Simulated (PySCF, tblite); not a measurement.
# C₄H₆F₃GeSi−: geometry, infrared bands and NMR shifts

Aim: predict the infrared bands and NMR shifts of C₄H₆F₃GeSi− (`FC(F)(F)[Si@H]1C=C[CH2][GeH-]1`).

Programs: tblite 0.8.0 and PySCF 2.14.0, with density-fitted response routines of our own. Each step states its level of theory. These are calculated values for one molecule in the gas phase, unless marked as measured. Atoms count from 0, in the outputs and in this text.

## Step 1: The molecule as given

15 atoms, charge -1, multiplicity 1; geometry from: force field or distance geometry start.

Bonds of the start (Å): F0–C1 1.36, C1–F2 1.39, C1–F3 1.38, C1–Si4 1.87, Si4–C5 1.82, C5–C6 1.35, C6–C7 1.51, C7–Ge8 1.95, Ge8–Si4 2.27, Si4–H9 1.47, C5–H10 1.09, C6–H11 1.09, C7–H12 1.10, C7–H13 1.10, Ge8–H14 1.54.

## Step 2: Optimising the geometry with GFN2-xTB

The job: settings as JSON, then the geometry in Å.

```
{"job": {"kind": "relax", "xc": "GFN2-xTB", "basis": "xTB"}, "charge": -1, "multiplicity": 1}
F     -2.990400     0.353400    -1.304100
C     -2.277800    -0.341000    -0.370300
F     -1.752100    -1.497000    -0.931400
F     -3.097600    -0.679300     0.685800
Si    -0.873900     0.718300     0.271800
C      0.259100    -0.242600     1.326900
C      1.535400    -0.406800     0.926800
C      2.079000     0.189400    -0.349400
Ge     0.668000     1.082000    -1.353600
H     -1.331800     1.957800     0.916300
H     -0.089800    -0.671200     2.261200
H      2.209200    -0.979200     1.562900
H      2.500100    -0.620300    -0.971300
H      2.871700     0.918800    -0.112500
H      0.286600     0.225600    -2.581000
```

On the command line:

```sh
OMP_NUM_THREADS=1 python probes_run.py task.json out
```

One launch serves the whole session: the jobs run in the order shown.

The log of the run:

```text
step      E/eV     max force
  0    -806.15616    3.606
  1    -806.51972    2.853
  2    -807.03443    1.698
  3    -807.14893    1.166
  4    -807.20953    0.690
  5    -807.24755    0.455
  6    -807.27239    0.483
  7    -807.29669    0.536
  8    -807.31875    0.351
  9    -807.33592    0.349
 10    -807.35066    0.323
 11    -807.36412    0.316
 12    -807.37647    0.280
 13    -807.38827    0.270
 14    -807.39804    0.226
 15    -807.40435    0.186
 16    -807.40803    0.114
 17    -807.41021    0.093
 18    -807.41163    0.079
 19    -807.41263    0.071
 20    -807.41335    0.058
 21    -807.41391    0.061
 22    -807.41437    0.051
 23    -807.41478    0.074
 24    -807.41520    0.077
 25    -807.41564    0.054
 26    -807.41616    0.060
 27    -807.41676    0.062
 28    -807.41743    0.094
 29    -807.41810    0.088
 30    -807.41868    0.051
 31    -807.41920    0.058
 32    -807.41977    0.073
 33    -807.42052    0.110
 34    -807.42153    0.123
 35    -807.42269    0.107
 36    -807.42378    0.104
 37    -807.42472    0.085
 38    -807.42562    0.081
 39    -807.42668    0.086
 40    -807.42796    0.083
 41    -807.42920    0.096
 42    -807.43015    0.090
 43    -807.43084    0.070
 44    -807.43148    0.077
 45    -807.43223    0.088
 46    -807.43303    0.084
 47    -807.43370    0.073
 48    -807.43421    0.052
 49    -807.43464    0.057
 50    -807.43506    0.071
 51    -807.43546    0.060
 52    -807.43580    0.053
 53    -807.43611    0.046
 54    -807.43638    0.044
 55    -807.43660    0.038
 56    -807.43675    0.036
 57    -807.43688    0.033
 58    -807.43706    0.041
 59    -807.43733    0.063
 60    -807.43761    0.054
 61    -807.43777    0.027
 62    -807.43786    0.025
 63    -807.43795    0.027
 64    -807.43808    0.037
 65    -807.43823    0.038
 66    -807.43841    0.033
 67    -807.43866    0.043
 68    -807.43907    0.055
 69    -807.43975    0.069
 70    -807.44060    0.080
 71    -807.44138    0.070
 72    -807.44201    0.062
 73    -807.44260    0.066
 74    -807.44332    0.102
 75    -807.44437    0.107
 76    -807.44595    0.107
 77    -807.44834    0.179
 78    -807.44955    0.160
 79    -807.45109    0.126
 80    -807.45357    0.117
 81    -807.45493    0.100
 82    -807.45717    0.102
 83    -807.45900    0.088
 84    -807.46033    0.109
 85    -807.46188    0.103
 86    -807.46328    0.138
 87    -807.46490    0.103
 88    -807.46605    0.066
 89    -807.46710    0.091
 90    -807.46806    0.093
 91    -807.46869    0.086
 92    -807.46909    0.064
 93    -807.46957    0.075
 94    -807.47042    0.077
 95    -807.47077    0.159
 96    -807.47168    0.054
 97    -807.47210    0.031
 98    -807.47248    0.030
 99    -807.47257    0.022
100    -807.47267    0.029
101    -807.47274    0.031
102    -807.47284    0.028
103    -807.47298    0.031
104    -807.47317    0.033
105    -807.47338    0.041
106    -807.47357    0.035
107    -807.47371    0.028
108    -807.47382    0.023
109    -807.47389    0.017
110    -807.47394    0.016
111    -807.47398    0.016
112    -807.47402    0.017
113    -807.47408    0.021
114    -807.47417    0.023
115    -807.47425    0.019
116    -807.47430    0.012
117    -807.47434    0.013
118    -807.47437    0.013
119    -807.47440    0.010
120    -807.47442    0.012
121    -807.47443    0.012
122    -807.47445    0.011
123    -807.47447    0.011
124    -807.47448    0.008
```

Relaxation path: (not every step is listed)

```
step  energy from step 0 (eV)  largest force (eV/Å)
   0                   0.0000                3.6064
   1                  -0.3636                2.8529
   2                  -0.8783                1.6982
   3                  -0.9928                1.1657
   4                  -1.0534                0.6896
   5                  -1.0914                0.4549
   6                  -1.1162                0.4835
   7                  -1.1405                0.5361
   8                  -1.1626                0.3508
  19                  -1.2565                0.0711
  30                  -1.2625                0.0513
  41                  -1.2730                0.0964
  52                  -1.2796                0.0529
  63                  -1.2818                0.0270
  74                  -1.2872                0.1021
  85                  -1.3057                0.1030
  96                  -1.3155                0.0540
 107                  -1.3175                0.0284
 118                  -1.3182                0.0125
 119                  -1.3182                0.0102
 120                  -1.3183                0.0119
 121                  -1.3183                0.0119
 122                  -1.3183                0.0109
 123                  -1.3183                0.0112
 124                  -1.3183                0.0078
```

Close pairs (by a distance rule), those that changed most:

```
   bond  before (Å)  after (Å)  change (Å)
 C7–Ge8       1.948      2.074      +0.125
Si4–Ge8       2.270      2.370      +0.100
 C1–Si4       1.872      1.959      +0.086
Ge8–H14       1.544      1.625      +0.080
 Si4–C5       1.822      1.874      +0.052
  C1–F2       1.388      1.356      -0.032
 Si4–H9       1.470      1.499      +0.029
  C6–C7       1.510      1.485      -0.025
```

The next job starts from the end point, and lists it.

## Step 3: Harmonic vibrations with GFN2-xTB

The job: settings as JSON, then the geometry in Å.

```
{"job": {"kind": "ir", "xc": "GFN2-xTB", "basis": "xTB"}, "charge": -1, "multiplicity": 1}
F     -3.387508     0.643575    -0.765590
C     -2.464713    -0.205539    -0.229077
F     -2.513695    -1.306199    -1.019916
F     -3.024202    -0.607181     0.947370
Si    -0.711125     0.659428    -0.115389
C      0.266999    -0.461022     1.025022
C      1.571567    -0.455898     0.785993
C      2.175864     0.431418    -0.239865
Ge     0.921818     0.948079    -1.808594
H     -1.207577     1.748343     0.787707
H     -0.150686    -1.081586     1.810054
H      2.255758    -1.090209     1.357127
H      3.126493     0.011332    -0.589689
H      2.442330     1.380348     0.253046
H      0.694262    -0.606899    -2.220113
```

The log of the run:

```text
mode    cm-1     km/mol
  1      22.9      0.15
  2      49.1      0.45
  3      66.3      0.27
  4     106.8      3.59
  5     182.2      7.59
  6     210.5      2.21
  7     228.0     12.10
  8     282.9     12.26
  9     317.6     25.28
 10     411.9     15.62
 11     455.2     11.79
 12     460.6      1.56
 13     473.1     80.69
 14     517.4     13.11
 15     585.1    256.99
 16     616.7     37.39
 17     638.8      3.48
 18     650.4     10.61
 19     694.7     33.97
 20     722.4    114.46
 21     767.1     28.23
 22     795.1    125.09
 23     899.7      1.81
 24     966.8    219.20
 25     989.8    149.16
 26    1004.6     44.36
 27    1125.6     35.03
 28    1131.3    105.87
 29    1136.2     20.39
 30    1226.7      8.70
 31    1327.7      3.49
 32    1353.8   1202.13
 33    1492.2      2.42
 34    1656.2     59.11
 35    1934.6    641.80
 36    2811.3    125.93
 37    2878.0    136.42
 38    2901.9    236.95
 39    2997.0    114.42
```

Which atoms move in the most intense modes:

```
cm⁻¹  km/mol                        atoms
 585   257.0  H14 42 %, H9 27 %, Si4 10 %
 967   219.2    C1 72 %, F3 14 %, F0 12 %
 990   149.2             C1 72 %, F2 15 %
1354  1202.1                     H14 98 %
1935   641.8                      H9 97 %
2811   125.9                     H13 87 %
2878   136.4           H11 75 %, H12 16 %
2902   236.9           H12 72 %, H11 17 %
```

## Step 4: Nuclear shieldings: PBE0/pcSseg-1

Same as in step 3 but for these lines:

```diff
@@ -1,2 +1,2 @@
-{"job": {"kind": "ir", "xc": "GFN2-xTB", "basis": "xTB"}, "charge": -1, "multiplicity": 1}
+{"job": {"kind": "nmr", "xc": "PBE0", "basis": "pcSseg-1"}, "charge": -1, "multiplicity": 1}
 F     -3.387508     0.643575    -0.765590
```

With the program's defaults for keys left out, this is: GIAO PBE0/pcSseg-1 NMR shielding, non-relativistic, gas phase.

The log of the run:

```text
coarse grid: 65280 points
cycle   1  E = -2820.7897744828  dE =  3.657e-01  |g| = 1.177e+00  |ddm| = 3.771e+00
cycle   2  E = -2820.6165419123  dE =  1.732e-01  |g| = 1.504e+00  |ddm| = 1.587e+00
cycle   3  E = -2820.9702538172  dE = -3.537e-01  |g| = 1.725e-01  |ddm| = 1.024e+00
cycle   4  E = -2820.9749069167  dE = -4.653e-03  |g| = 7.070e-02  |ddm| = 2.124e-01
cycle   5  E = -2820.9757227347  dE = -8.158e-04  |g| = 2.617e-02  |ddm| = 9.767e-02
cycle   6  E = -2820.9759035786  dE = -1.808e-04  |g| = 5.578e-03  |ddm| = 2.982e-02
cycle   7  E = -2820.9759089601  dE = -5.381e-06  |g| = 1.214e-03  |ddm| = 7.071e-03
final grid: 136840 points
cycle   8  E = -2820.9759415266  dE =  6.396e-08  |g| = 1.681e-03  |ddm| = 5.225e-03
cycle   9  E = -2820.9759409357  dE =  5.909e-07  |g| = 2.517e-03  |ddm| = 4.583e-03
cycle  10  E = -2820.9759420870  dE = -1.151e-06  |g| = 2.520e-04  |ddm| = 2.357e-03
cycle  11  E = -2820.9759421053  dE = -1.829e-08  |g| = 6.664e-05  |ddm| = 4.259e-04
cycle  12  E = -2820.9759421064  dE = -1.021e-09  |g| = 7.586e-06  |ddm| = 7.718e-05
cycle  13  E = -2820.9759421064  dE = -1.228e-11  |g| = 4.288e-06  |ddm| = 1.116e-05
converged SCF energy = -2820.9759421064

GIAO shielding tensors (ppm)
atom      isotropic    diamagn.    paramagn.     s11        s22        s33       span
  0 F      241.878     472.958    -231.080    133.282    254.327    338.024    204.742
  1 C       37.549     252.797    -215.248     20.619     32.577     59.449     38.830
  2 F      247.378     475.279    -227.902    139.663    268.561    333.909    194.246
  3 F      241.299     475.018    -233.719    139.109    244.349    340.439    201.330
  4 Si     366.240     878.706    -512.467    281.689    368.401    448.629    166.940
  5 C       50.815     258.803    -207.988    -65.851     52.856    165.440    231.291
  6 C       19.652     252.893    -233.240   -107.658     16.619    149.997    257.654
  7 C      151.669     249.512     -97.843    121.826    146.974    186.208     64.382
  8 Ge    1670.080    2755.320   -1085.240   1399.930   1646.983   1963.327    563.397
  9 H       27.178      28.485      -1.307     23.831     26.241     31.460      7.628
 10 H       25.358      32.353      -6.995     21.427     26.873     27.774      6.346
 11 H       24.091      31.037      -6.946     20.922     24.994     26.357      5.435
 12 H       30.168      31.003      -0.835     24.968     28.556     36.980     12.011
 13 H       29.995      30.566      -0.570     25.524     27.906     36.556     11.032
 14 H       28.335      28.771      -0.436     23.875     25.024     36.106     12.231
```

It took 93 s on 1 thread of AMD EPYC, shared host; peak memory 1 GiB.

Shifts follow as δ = σ(reference) − σ, with reference shieldings (ppm) from runs at the same level and on the same kind of geometry: 1H TMS 31.72, 13C TMS 186.9, 29Si TMS 349.2, 19F CFCl3 170.9, 73Ge GeMe4 1331. The references are single molecules in the gas phase, so shifts against H2O, NH3, PH3, H3PO4 or CFCl3 are not on the usual liquid scales and can be off by tens of ppm. Atoms listed in one row are averaged.

```
     atoms                                                    environment  σ (ppm)  δ (ppm)
        C6                                                      alkene CH     19.7    167.3
        C1                                                     CF3 carbon     37.5    149.4
        C5                                                      alkene CH     50.8    136.1
        C7                                   allylic sp3 CH2 bonded to Ge    151.7     35.3
       H11                                       hydrogen on an alkene CH    24.09     7.63
       H10                                       hydrogen on an alkene CH    25.36     6.36
        H9  hydrogen on a silicon bonded to 2 C, Ge, in a 5-membered ring    27.18     4.54
       H14  hydrogen on a germanium bonded to C, Si, in a 5-membered ring    28.34     3.38
       H13                    hydrogen on an allylic sp3 CH2 bonded to Ge    30.00     1.72
       H12                    hydrogen on an allylic sp3 CH2 bonded to Ge    30.17     1.55
F0, F2, F3                                        fluorine of a CF3 group    243.5    -72.6
       Si4             silicon bonded to 2 C, Ge, H, in a 5-membered ring    366.2    -17.1
       Ge8             germanium bonded to C, Si, H, in a 5-membered ring     1670     -339
```

Charges from the same density, by scheme (e):

```
     atoms  Mulliken    IAO  Hirshfeld  ESP fit
F0, F2, F3     -0.31  -0.31      -0.14    -0.21
        C1      0.50   0.55       0.15     0.35
       Si4      0.66   0.52       0.14     0.48
        C5     -0.42  -0.46      -0.19    -0.41
        C6     -0.10  -0.11      -0.06    -0.21
        C7     -0.46  -0.48      -0.18     0.21
       Ge8     -0.37  -0.27      -0.21    -0.76
```

Mayer bond orders: F0–C1 0.92, C1–F2 0.94, C1–F3 0.92, C1–Si4 0.74, Si4–C5 0.88, C5–C6 1.92, C6–C7 1.02, C7–Ge8 0.83, Ge8–Si4 0.95.

Ring of atoms Si4, C5, C6, C7, Ge8: NICS(0) -3.2, NICS(1) -3.5, NICS(1)zz -0.2 ppm (means of both faces).

## Step 5: Summary of results

| quantity | value |
| --- | --- |
| strongest single infrared mode (GFN2-xTB) | 1354 cm⁻¹, 1202 km/mol |
| zero-point energy (GFN2-xTB) | 53.0 kcal/mol |
| 13C shifts against TMS (PBE0/pcSseg-1) | 167.3, 149.4, 136.1, 35.3 ppm |
| 1H shifts against TMS (PBE0/pcSseg-1) | 7.63, 6.36, 4.54, 3.38, 1.72, 1.55 ppm |
| 19F shifts against CFCl3 (PBE0/pcSseg-1, means over atoms taken as alike) | -72.6 ppm |
| 29Si shifts against TMS (PBE0/pcSseg-1) | -17.1 ppm |
| 73Ge shifts against GeMe4 (PBE0/pcSseg-1) | -339 ppm |

What this shows: Over 124 steps the energy fell by 1.318 eV; of the close pairs, C7–Ge8 changed most, 1.948 to 2.074 Å. No mode is imaginary among the 39: a minimum at this level. The strongest single mode, at 1354 cm⁻¹, moves mainly H14. GFN2-xTB is a fitted tight-binding method: band positions and strengths are rough. Its intensities can rank the bands wrongly. At PBE0/pcSseg-1: The largest span, 563 ppm, is at Ge8, where the paramagnetic term is -1085 ppm. Spin-orbit coupling is left out, which matters for shieldings and couplings at and beside the heavy atoms.
